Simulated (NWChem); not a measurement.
C$_{3}$H$_{5}$F; SMILES C=C(C)F

Results from NWChem. Pople sets run with spherical d functions. STO-3G and 3-21G are far too small for this property and stand as cheap habits. Structure relaxed at the PBE-D3(BJ)/def2-SVP level. Field at 589 nm.

**Question.** Among these, which level gives the lowest value of “isotropic polarisability (bohr³)”?
A) B3LYP/STO-3G
B) B3LYP/def2-SVPD
C) B3LYP/aug-cc-pVDZ
D) B3LYP/6-31G*

**Answer.** A, B3LYP/STO-3G. Values: B3LYP/STO-3G 18.1; B3LYP/6-31G* 33.0; B3LYP/def2-SVPD 42.1; B3LYP/aug-cc-pVDZ 43.2
